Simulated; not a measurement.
# GdAgGe (P-62m): the equilibrium volume

Aim: the volume at which the pressure of GdAgGe (P-62m) vanishes. The start comes from a prototype table, not from a measured structure.

Program: an electronic-structure code. Level of theory: DFT PBEsol, scalar-relativistic, plane waves, PAW. These are calculated values, not measurements.

**1. The structure to begin with**

The structure is hexagonal, space group P-62m (No. 189). Conventional cell: a = 7.433 Å, b = 7.433 Å, c = 3.974 Å, α = 90.00°, β = 90.00°, γ = 120.00°. Around Gd (site symmetry m2m) lie 5 Ag at 3.00 to 3.03 Å and 6 Ge at 3.24 to 3.31 Å. Ag (site symmetry -6) has 3 Ge at 2.85 Å and 6 Gd at 3.00 Å in its first shell of neighbours. Ag (site symmetry -62m) has 6 Ge at 2.71 Å and 3 Gd at 3.03 Å in its first shell of neighbours. Ge (site symmetry m2m) is surrounded by 4 Ag at 2.71 to 2.85 Å.

Structure file:

```
Gd Ag Ge
1.0
     7.43286    0.00000    0.00000
    -3.71643    6.43705    0.00000
     0.00000    0.00000    3.97422
Gd Ag Ge
3 3 3
Cartesian
  4.4003 0.0000 1.9871
  -2.2001 3.8107 1.9871
  1.5163 2.6263 1.9871
  0.0000 4.2914 0.0000
  3.7164 2.1457 0.0000
  0.0000 0.0000 1.9871
  1.8433 0.0000 0.0000
  -0.9217 1.5964 0.0000
  2.7948 4.8407 0.0000
```

Starting moments: Gd 7.00 μB.

**2. The first run (PBEsol, 3×3×4 mesh)**

input.yaml

```yaml
crystal:
  lattice:
    - [7.43286173, 0.0, 0.0]
    - [-3.71643086, 6.43704708, 0.0]
    - [0.0, 0.0, 3.97421798]
  atoms:
    - { symbol: Gd, position: [0.592, 0.0, 0.5], spin: 7.0 }
    - { symbol: Gd, position: [0.0, 0.592, 0.5], spin: 7.0 }
    - { symbol: Gd, position: [0.408, 0.408, 0.5], spin: 7.0 }
    - { symbol: Ag, position: [0.3333333333, 0.6666666667, 0.0] }
    - { symbol: Ag, position: [0.6666666667, 0.3333333333, 0.0] }
    - { symbol: Ag, position: [0.0, 0.0, 0.5] }
    - { symbol: Ge, position: [0.248, 0.0, 0.0] }
    - { symbol: Ge, position: [0.0, 0.248, 0.0] }
    - { symbol: Ge, position: [0.752, 0.752, 0.0] }
basis:
  ecutwfc: 420
kpoints:
  mp_grid: { grid: [3, 3, 4] }
hamiltonian:
  xc: pbesol
scf:
  occupations: { method: gaussian, width: 0.1 }
  lower_state_search: "off"
output:
  forces: true
  stress: true
  eigenvalues: true
  populations: true
  hubbard: { sites: [{ species: Gd, l: f }] }
magnetization:
  spin_polarized: true
```

Command:

```
dft run input.yaml --threads 8 --pin off --max-ram 14336MiB --backend cpu --events-out ev --progress --plain --runs-dir out
```

Log:

```text
Warning: RAYON_NUM_THREADS=8 ignored (pool sized by the plan → 8); use --threads N
Gd: projections on atomic orbitals take those of the free atom [Kr 4d10] 4f7 5s2 5p6 5d1 6s2, of charge +0.00 (hamiltonian.pseudopotentials.projection_atoms); the dataset's partial waves leave at most 2.5e-4 of an orbital's norm unspanned inside its sphere
Engine: dft, aarch64-unknown-linux-gnu
Pseudopotentials: kind: paw
Pseudopotential: Gd, paw, valence charge 18, recommended cutoff 420 eV (normal), Gd.paw
Pseudopotential: Ag, paw, valence charge 19, recommended cutoff 420 eV (normal), Ag.paw
Pseudopotential: Ge, paw, valence charge 14, recommended cutoff 420 eV (normal), Ge.paw
Functional definition: PBEsol
  exchange = pbesol_x
  correlation = pbesol_c
Crystal: 9 atoms, lattice volume = 190.149 Å³
Basis set: ecut = 420 eV, 3769 PW (Γ), exchange–correlation on 100×100×54 points (8 copies of the dense FFT grid, shifted against one another)
Bands: 105, of which v1, the nominal top of the filled ones, is band 77 counted from 1 (76 counted from 0)
Symmetry: 12 space group operations
Space group: P-62m (ITA 189), of the structure as read, at distance tolerance 5.8e-5 Å
Magnetic group: BNS 189.221 (UNI 1451), of the structure as read, at distance tolerance 5.8e-5 Å
k-points: 9 of 36 (time reversal used)
Non-local potential: Gd, projectors of the file, l = 0: 3, l = 1: 2, l = 2: 2, l = 3: 3
Non-local potential: Ag, projectors of the file, l = 0: 3, l = 1: 2, l = 2: 2, l = 3: 1
Non-local potential: Ge, projectors of the file, l = 0: 2, l = 1: 2, l = 2: 3, l = 3: 1
PAW form: soft (Blöchl's): semilocal exchange-correlation on the pseudo side does not see the compensation charge
PAW frozen core: Gd, regenerated for the run's functional, and the local potential with it (the file was generated under x = pbe(κ = 0.804, μ = 0.2195149727645171), c = pbe(β = 0.06672455060314922))
PAW frozen core: Ag, regenerated for the run's functional, and the local potential with it (the file was generated under x = pbe(κ = 0.804, μ = 0.2195149727645171), c = pbe(β = 0.06672455060314922))
PAW frozen core: Ge, regenerated for the run's functional, and the local potential with it (the file was generated under x = pbe(κ = 0.804, μ = 0.2195149727645171), c = pbe(β = 0.06672455060314922))
PAW one-centre angular grid: Gd, 590 points (default); XC on 64 Gauss nodes
PAW one-centre angular grid: Ag, 590 points (default); XC on 64 Gauss nodes
PAW one-centre angular grid: Ge, 590 points (default); XC on 64 Gauss nodes
Initial density: superposition of atomic densities (chi_scale 0.1, normalization cell, long waves kept (reshape's long-wave potential 0.01 eV rms))
Starting moments: Σ|m| = 21 μB on 3 of 9 sites
Initial wavefunctions: pseudopotential atomic-orbital guess
Functional: x = pbesol(κ = 0.804, μ = 0.12345679012345678), c = pbesol(β = 0.046)
SCF iter   1: F=—  HF=-63022.460224 eV  |F-HF|=—  |Δ(HF+E_count)|=         —  Δρ=2.04e-1 (↑2.04e-1 ↓1.43e-1)  dr2=2.82e2  dr2_m=1.20e1  M=15.616 μB ∫|m|=15.919 μB  β_m=0.08  ethr=3.10e-3  ⟨swp⟩=5.9  Hψ=5857  notcnv=0  defer=9
Mixer restart at iter 1: flushing history
preconditioner: auto → Kerker (q_TF=auto, 2.631 Å⁻¹)  [metal: Δε(μ)=0.002 eV  Ē_g=12.709 eV  σ=0.100 eV  W_gap=0.01  n_scr=68 (ndim 8)  ℏωp=29.9 eV  f_vac=0.000  D(μ)=71.17/eV (n_scr^D=1762)]
spin=Collinear: Kerker preconditioning applied to the charge; magnetization (m = ρ↑ − ρ↓) channel mixes plain (no charge-response kernel on spin).
SCF iter   2: F=—  HF=-63014.948714 eV  |F-HF|=—  |Δ(HF+E_count)|=    7.51e0  Δρ=2.11e-1 (↑1.62e-1 ↓2.11e-1)  dr2=3.51e1  dr2_m=5.54e1  M=22.724 μB ∫|m|=23.033 μB  β_m=0.22  ethr=3.10e-3  ⟨swp⟩=3.4  Hψ=3320  notcnv=0  defer=249
Mixer restart at iter 2: flushing history
SCF iter   3: F=—  HF=-63012.580103 eV  |F-HF|=—  |Δ(HF+E_count)|=    2.37e0  Δρ=1.68e-1 (↑1.29e-1 ↓1.68e-1)  dr2=2.62e1  dr2_m=3.47e1  M=22.421 μB ∫|m|=22.692 μB  β_m=0.40  ethr=3.10e-3  ⟨swp⟩=2.3  Hψ=2495  notcnv=0  defer=212
Mixer restart at iter 3: flushing history
SCF iter   4: F=—  HF=-63008.969136 eV  |F-HF|=—  |Δ(HF+E_count)|=    3.61e0  Δρ=9.76e-2 (↑8.07e-2 ↓9.76e-2)  dr2=1.58e1  dr2_m=1.17e1  M=21.548 μB ∫|m|=21.824 μB  β_m=1.00  ethr=3.10e-3  ⟨swp⟩=2.1  Hψ=3215  notcnv=0  defer=208
SCF iter   5: F=—  HF=-63005.276150 eV  |F-HF|=—  |Δ(HF+E_count)|=    3.69e0  Δρ=4.03e-2 (↑1.15e-2 ↓4.03e-2)  dr2=3.68e0  dr2_m=4.95e-1  M=22.120 μB ∫|m|=22.277 μB  β_m=0.30  ethr=3.10e-3  ⟨swp⟩=2.9  Hψ=3708  notcnv=0  defer=198
Mixer restart at iter 5: flushing history
spin-set hold released at iteration 5 (site moments contracting): the magnetisation degrees of freedom join the quasi-Newton model from the next iteration; the mixer history was flushed
SCF iter   6: F=—  HF=-63010.290398 eV  |F-HF|=—  |Δ(HF+E_count)|=    5.01e0  Δρ=9.05e-3 (↑8.49e-3 ↓9.05e-3)  dr2=1.14e0  dr2_m=1.44e-2  M=20.958 μB ∫|m|=21.137 μB  β_m=0.50  ethr=2.41e-3  ⟨swp⟩=2.6  Hψ=3430  notcnv=0  defer=218
SCF iter   7: F=—  HF=-63016.912599 eV  |F-HF|=—  |Δ(HF+E_count)|=    6.62e0  Δρ=3.80e-2 (↑1.82e-2 ↓3.80e-2)  dr2=5.23e0  dr2_m=2.16e-1  M=21.862 μB ∫|m|=22.006 μB  β_m=0.43  ethr=7.43e-4  ⟨swp⟩=4.1  Hψ=5098  notcnv=0  defer=162
SCF iter   8: F=—  HF=-63015.562891 eV  |F-HF|=—  |Δ(HF+E_count)|=    1.35e0  Δρ=2.56e-2 (↑3.93e-3 ↓2.56e-2)  dr2=1.40e0  dr2_m=2.63e-1  M=21.843 μB ∫|m|=21.979 μB  β_m=0.39  ethr=7.43e-4  ⟨swp⟩=3.4  Hψ=3903  notcnv=0  defer=169
SCF iter   9: F=—  HF=-63015.475976 eV  |F-HF|=—  |Δ(HF+E_count)|=   8.69e-2  Δρ=2.20e-2 (↑3.35e-3 ↓2.20e-2)  dr2=1.06e0  dr2_m=1.96e-1  M=21.833 μB ∫|m|=21.965 μB  β_m=0.70  ethr=7.43e-4  ⟨swp⟩=1.6  Hψ=2211  notcnv=0  defer=169
SCF iter  10: F=—  HF=-63015.235888 eV  |F-HF|=—  |Δ(HF+E_count)|=   2.40e-1  Δρ=5.80e-3 (↑1.89e-3 ↓5.80e-3)  dr2=8.32e-2  dr2_m=9.40e-3  M=21.551 μB ∫|m|=21.657 μB  β_m=0.85  ethr=6.92e-4  ⟨swp⟩=3.1  Hψ=3542  notcnv=0  defer=169
SCF iter  11: F=—  HF=-63015.220184 eV  |F-HF|=—  |Δ(HF+E_count)|=   1.57e-2  Δρ=1.01e-3 (↑5.88e-4 ↓1.01e-3)  dr2=5.26e-3  dr2_m=1.57e-4  M=21.671 μB ∫|m|=21.776 μB  β_m=0.92  ethr=5.44e-5  ⟨swp⟩=2.2  Hψ=2574  notcnv=0  defer=182
SCF iter  12: F=—  HF=-63015.220265 eV  |F-HF|=—  |Δ(HF+E_count)|=   8.17e-5  Δρ=8.07e-4 (↑3.51e-4 ↓8.07e-4)  dr2=1.79e-3  dr2_m=2.13e-4  M=21.662 μB ∫|m|=21.766 μB  β_m=0.81  ethr=3.44e-6  ⟨swp⟩=2.0  Hψ=2855  notcnv=0  defer=182
SCF iter  13: F=—  HF=-63015.220189 eV  |F-HF|=—  |Δ(HF+E_count)|=   7.64e-5  Δρ=1.08e-3 (↑1.49e-4 ↓1.08e-3)  dr2=2.21e-3  dr2_m=5.64e-4  M=21.653 μB ∫|m|=21.756 μB  β_m=0.63  ethr=1.17e-6  ⟨swp⟩=2.0  Hψ=2841  notcnv=0  defer=182
SCF iter  14: F=—  HF=-63015.219852 eV  |F-HF|=—  |Δ(HF+E_count)|=   3.37e-4  Δρ=5.46e-5 (↑4.95e-5 ↓5.46e-5)  dr2=3.64e-5  dr2_m=2.52e-6  M=21.668 μB ∫|m|=21.772 μB  β_m=0.82  ethr=1.17e-6  ⟨swp⟩=1.9  Hψ=2149  notcnv=0  defer=182
SCF iter  15: F=—  HF=-63015.219928 eV  |F-HF|=—  |Δ(HF+E_count)|=   7.66e-5  Δρ=2.14e-4 (↑2.75e-5 ↓2.14e-4)  dr2=9.77e-5  dr2_m=2.16e-5  M=21.665 μB ∫|m|=21.768 μB  β_m=0.82  ethr=2.38e-8  ⟨swp⟩=2.0  Hψ=2987  notcnv=0  defer=182
SCF iter  16: F=—  HF=-63015.219913 eV  |F-HF|=—  |Δ(HF+E_count)|=   1.48e-5  Δρ=7.37e-5 (↑1.29e-5 ↓7.37e-5)  dr2=1.17e-5  dr2_m=2.39e-6  M=21.667 μB ∫|m|=21.771 μB  β_m=0.71  ethr=2.38e-8  ⟨swp⟩=2.4  Hψ=2875  notcnv=0  defer=182
SCF iter  17: F=—  HF=-63015.219912 eV  |F-HF|=—  |Δ(HF+E_count)|=   1.62e-6  Δρ=2.72e-5 (↑4.05e-6 ↓2.72e-5)  dr2=1.32e-6  dr2_m=3.58e-7  M=21.668 μB ∫|m|=21.772 μB  β_m=0.86  ethr=7.66e-9  ⟨swp⟩=2.0  Hψ=2765  notcnv=0  defer=182
SCF iter  18: F=-63015.219911 eV  HF=-63015.219912 eV  |F-HF|=5.48e-8  |Δ(HF+E_count)|=   2.14e-7  Δρ=4.87e-6 (↑1.15e-6 ↓4.87e-6)  dr2=4.75e-8  dr2_m=1.21e-8  M=21.668 μB ∫|m|=21.772 μB  ethr=6.54e-11  ⟨swp⟩=10.4  Hψ=8929  notcnv=0
SCF 1 converged in 18 iterations: F = -63015.219911 eV  dr2 = 4.75e-8
SCF converged after 18 iterations
Magnetization: 21.6679 μB (87.3340 up, 65.6660 down)
Absolute magnetization: 21.7729 μB (∫|ρ↑−ρ↓|, with the PAW one-centre terms)
Spin contamination: 0.0647 ħ² per cell (⟨S²⟩ above its minimum at these occupations)
Per-site moments (μB) at R_I (Å): [(6.987711902133559, 1.2388858569069725), (6.987711902133558, 1.2388858569069725), (6.987711902133557, 1.2388858569069725), (0.03601012932200994, 1.1748928238234702), (0.03601012932201015, 1.1748928238234702), (0.0034997788595861955, 1.118060707557091), (-0.007363740640502008, 1.118060707557091), (-0.007363740640502303, 1.1180607075570912), (-0.007363740640501537, 1.1180607075570912)]
Free energy (F): -63015.219911 eV
Harris-Foulkes:  -63015.219912 eV  (|F-HF|=5.48e-8)
Internal energy: -63015.195160 eV  (E = F + TS)
E sigma→0 (E₀):  -63015.207536 eV
Entropy (-TS):   -0.024751 eV (-2.750 meV/atom)
Fermi energy:    14.682986 eV
--- Per-component energies (eV) ---
  E_band       = -1070.611499
  E_kinetic    = 3124.168583
  E_local      = -19629.107732  (includes V_loc(G=0)·N_el)
  E_nonlocal   = 2380.909012
  E_hartree    = 8597.576665
  E_xc         = -1473.637323
  E_vxc        = -1658.274434  (∫ρ·V_xc dr)
  E_paw        = -36477.923393  (= ΣΔE_a)
  E_vpaw       = -2483.469223  (= ΣTr[D̂ρ^β])
  E_aug_tail   = 0.001806  (compensation charges beyond the density's cutoff)
  E_ewald      = -19542.888317
  E_core_change = 5.705538  (= ΣΔE_core)
  E_smearing   = -0.024751  (= −TS)
  E_closure    = 0.000000  (closes the sum)
  Σ components = -63015.219911   (vs F -63015.219911, Δ=0.00e0)
--- Forces (eV/Å), atoms counted from 1 ---
  atom   1  Gd     0.41708148    -0.00000000     0.00000000
  atom   2  Gd    -0.20854074     0.36120315     0.00000000
  atom   3  Gd    -0.20854074    -0.36120315     0.00000000
  atom   4  Ag     0.00000000     0.00000000     0.00000000
  atom   5  Ag     0.00000000    -0.00000000     0.00000000
  atom   6  Ag    -0.00000000     0.00000000     0.00000000
  atom   7  Ge     0.37313823    -0.00000000     0.00000000
  atom   8  Ge    -0.18656912     0.32314719     0.00000000
  atom   9  Ge    -0.18656912    -0.32314719     0.00000000
  max |Σ_I F_I| component: 1.67e-16 eV/Å
--- Stress (GPa, compression-positive) ---
       -1.259764       0.000000       0.000000
        0.000000      -1.259764       0.000000
        0.000000       0.000000       0.208328
  P = ⅓ Tr σ = -0.7704 GPa (-7.704 kbar)
--- Band table (eV; the first three rows and the last of 18) ---
  k-point 0 ↑: bands = ["-78.3105", "-78.3105", "-78.2617", "-41.8143", "-41.8142", "-41.7777", "-41.7777", "-41.7773", "-41.7773", "-41.7597", "-41.7597", "-41.7371", "-30.5946", "-30.5823", "-30.5823", "-9.8005", "-9.7883", "-9.7843", "-9.7843", "-9.7817", "-9.7817", "-9.7688", "-9.7688", "-9.7530", "-9.7510", "-9.7489", "-9.7489", "-9.7443", "-9.7443", "-9.7430", "-8.1749", "-8.1199", "-8.1199", "-8.0262", "-8.0160", "-7.9934", "-7.9934", "-7.9418", "-7.9418", "4.0843", "6.2009", "6.2009", "8.2829", "8.6364", "8.8415", "8.8415", "8.9190", "8.9190", "8.9629", "9.0508", "9.0508", "9.0815", "9.0815", "9.2149", "9.2149", "9.5581", "9.5581", "9.8311", "9.9361", "9.9529", "9.9529", "9.9619", "9.9738", "9.9857", "9.9878", "9.9878", "9.9898", "9.9898", "10.0053", "10.0091", "10.0091", "10.0265", "10.0333", "10.0333", "10.0554", "10.1407", "10.1407", "10.1624", "10.1624", "10.8569", "10.8569", "11.3014", "14.2069", "14.3768", "14.3768", "14.6637", "14.9340", "15.0431", "15.2749", "15.2749", "15.5468", "15.5468", "16.3400", "16.6649", "17.2595", "17.8126", "17.8126", "17.9034", "17.9034", "18.1421", "18.1421", "20.0077", "20.0077", "20.4131", "20.4131"]
  k-point 1 ↑: bands = ["-78.3105", "-78.3105", "-78.2617", "-41.8150", "-41.8149", "-41.7776", "-41.7776", "-41.7772", "-41.7772", "-41.7597", "-41.7597", "-41.7378", "-30.5910", "-30.5797", "-30.5797", "-9.7983", "-9.7923", "-9.7838", "-9.7838", "-9.7813", "-9.7813", "-9.7695", "-9.7695", "-9.7527", "-9.7511", "-9.7511", "-9.7484", "-9.7457", "-9.7418", "-9.7418", "-8.1531", "-8.1106", "-8.1078", "-8.1078", "-8.0711", "-8.0711", "-8.0149", "-7.9365", "-7.9365", "4.6168", "6.1764", "6.1764", "8.6989", "8.6989", "8.7011", "8.9028", "8.9385", "8.9385", "9.0269", "9.0269", "9.1226", "9.1226", "9.1658", "9.2086", "9.2086", "9.7841", "9.7841", "9.8860", "9.9353", "9.9440", "9.9755", "9.9755", "9.9878", "9.9941", "9.9941", "9.9992", "10.0085", "10.0085", "10.0094", "10.0149", "10.0149", "10.0339", "10.0339", "10.0564", "10.0735", "10.0735", "10.1440", "10.1591", "10.1591", "10.8600", "11.3577", "11.6964", "11.6964", "13.5424", "13.5424", "14.1028", "14.9705", "15.1814", "15.1814", "15.6999", "15.9096", "15.9096", "16.3478", "16.3478", "16.7033", "17.0979", "17.2600", "17.2600", "18.6988", "19.0259", "19.0259", "19.7472", "19.9837", "19.9837", "20.2173"]
  k-point 2 ↑: bands = ["-78.3105", "-78.3105", "-78.2617", "-41.8157", "-41.8155", "-41.7775", "-41.7775", "-41.7772", "-41.7772", "-41.7596", "-41.7596", "-41.7385", "-30.5874", "-30.5770", "-30.5770", "-9.7966", "-9.7956", "-9.7833", "-9.7833", "-9.7809", "-9.7809", "-9.7704", "-9.7704", "-9.7528", "-9.7528", "-9.7524", "-9.7484", "-9.7458", "-9.7394", "-9.7394", "-8.2022", "-8.1473", "-8.1473", "-8.1312", "-8.0959", "-8.0959", "-8.0041", "-7.9310", "-7.9310", "5.3765", "6.1364", "6.1364", "8.7858", "8.7858", "8.8437", "8.9362", "8.9362", "9.0210", "9.0210", "9.0739", "9.0739", "9.2041", "9.2041", "9.2358", "9.3807", "9.6719", "9.8874", "9.9674", "9.9676", "9.9676", "9.9755", "9.9755", "9.9835", "9.9886", "9.9935", "9.9935", "10.0008", "10.0078", "10.0101", "10.0101", "10.0106", "10.0106", "10.0130", "10.0272", "10.0272", "10.0657", "10.0657", "10.1282", "10.1282", "10.5719", "10.8487", "12.5892", "12.5892", "12.6150", "12.8740", "12.8740", "14.7770", "15.5248", "15.5248", "15.6858", "15.6858", "16.3023", "16.3023", "16.3562", "16.3562", "16.6790", "17.2556", "18.1301", "18.3729", "18.4409", "19.0167", "19.0167", "19.5155", "19.6360", "19.6360"]
  k-point 8 ↓: bands = ["-78.2912", "-78.2912", "-78.2565", "-41.7885", "-41.7885", "-41.7630", "-41.7628", "-41.7628", "-41.7626", "-41.7561", "-41.7561", "-41.7304", "-27.5126", "-27.5126", "-27.5059", "-9.7980", "-9.7942", "-9.7845", "-9.7845", "-9.7821", "-9.7821", "-9.7689", "-9.7689", "-9.7531", "-9.7531", "-9.7531", "-9.7483", "-9.7481", "-9.7422", "-9.7422", "-5.9627", "-5.9627", "-5.9261", "-5.8605", "-5.8605", "-5.8500", "-5.7263", "-5.7263", "-5.6824", "5.3566", "6.2286", "6.2286", "8.8142", "8.8142", "8.8629", "8.9454", "8.9454", "9.1647", "9.1872", "9.1931", "9.1931", "9.2577", "9.3446", "9.3446", "9.3978", "9.9905", "9.9905", "10.2742", "11.7667", "11.7667", "11.8353", "11.8353", "12.1555", "13.7355", "14.0557", "14.0557", "14.1466", "14.1466", "14.9934", "15.0626", "15.0663", "15.0663", "15.0775", "15.0775", "15.0921", "15.0977", "15.0977", "15.1423", "15.1423", "15.1549", "15.1829", "15.1829", "15.1865", "15.1959", "15.2240", "15.2240", "15.2802", "15.2917", "15.2917", "16.0667", "16.3412", "16.3412", "16.6971", "17.8359", "17.8359", "18.1841", "19.4824", "19.6902", "19.6902", "19.8962", "19.9747", "20.4912", "20.4912", "20.5275", "20.5275"]
--- Löwdin populations: 9 sites ---
  site symbol       q [e]    m [muB]
     0     Gd     17.8906     7.2113
     1     Gd     17.8906     7.2113
     2     Gd     17.8906     7.2113
     3     Ag     18.4257     0.0200
     4     Ag     18.4257     0.0200
     5     Ag     18.2819     0.0051
     6     Ge     14.5610    -0.0129
     7     Ge     14.5610    -0.0129
     8     Ge     14.5610    -0.0129
  spilling = 0.003347 (of n_electrons = 153.000000)
--- Occupation matrices: 3 shells (Löwdin-built; ε = 2.00e-2, provisional) ---
  Gd0 f_4F: site group C2v (mm2)
  Gd0 f_4F up     Tr n = 6.9952  λ = 0.999 0.999 0.999 0.999 0.999 0.999 1.000  [7× z3 0.14 A1(0.29)]
  Gd0 f_4F dn     Tr n = 0.1539  λ = 0.012 0.017 0.020 0.024 0.024 0.027 0.029  [7× z3 0.14 A1(0.29)]
  Gd1 f_4F: site group C2v (mm2)
  Gd1 f_4F up     Tr n = 6.9952  λ = 0.999 0.999 0.999 0.999 0.999 0.999 1.000  [7× z3 0.14 A1(0.29)]
  Gd1 f_4F dn     Tr n = 0.1539  λ = 0.012 0.017 0.020 0.024 0.024 0.027 0.029  [7× z3 0.14 A1(0.29)]
  Gd2 f_4F: site group C2v (mm2)
  Gd2 f_4F up     Tr n = 6.9952  λ = 0.999 0.999 0.999 0.999 0.999 0.999 1.000  [7× z3 0.14 A1(0.29)]
  Gd2 f_4F dn     Tr n = 0.1539  λ = 0.012 0.017 0.020 0.024 0.024 0.027 0.029  [7× z3 0.14 A1(0.29)]
  Tr n, λ and their labels are of the run-group-symmetrised matrices; stabiliser: 12 of 24 elements of G0×{1,Θ} (closed), max defect 4.3e-15 at τ = 4.2e-3
```

Wall time 9.6 s (8 threads of Arm Neoverse V2, shared host); peak memory 1.2 GiB.

This gives: volume 21.128 Å³/atom, pressure -0.77 GPa, a metal on this mesh, spin moments in the atoms' spheres Gd 6.99 μB.

(Continued in part 2 of 2.)
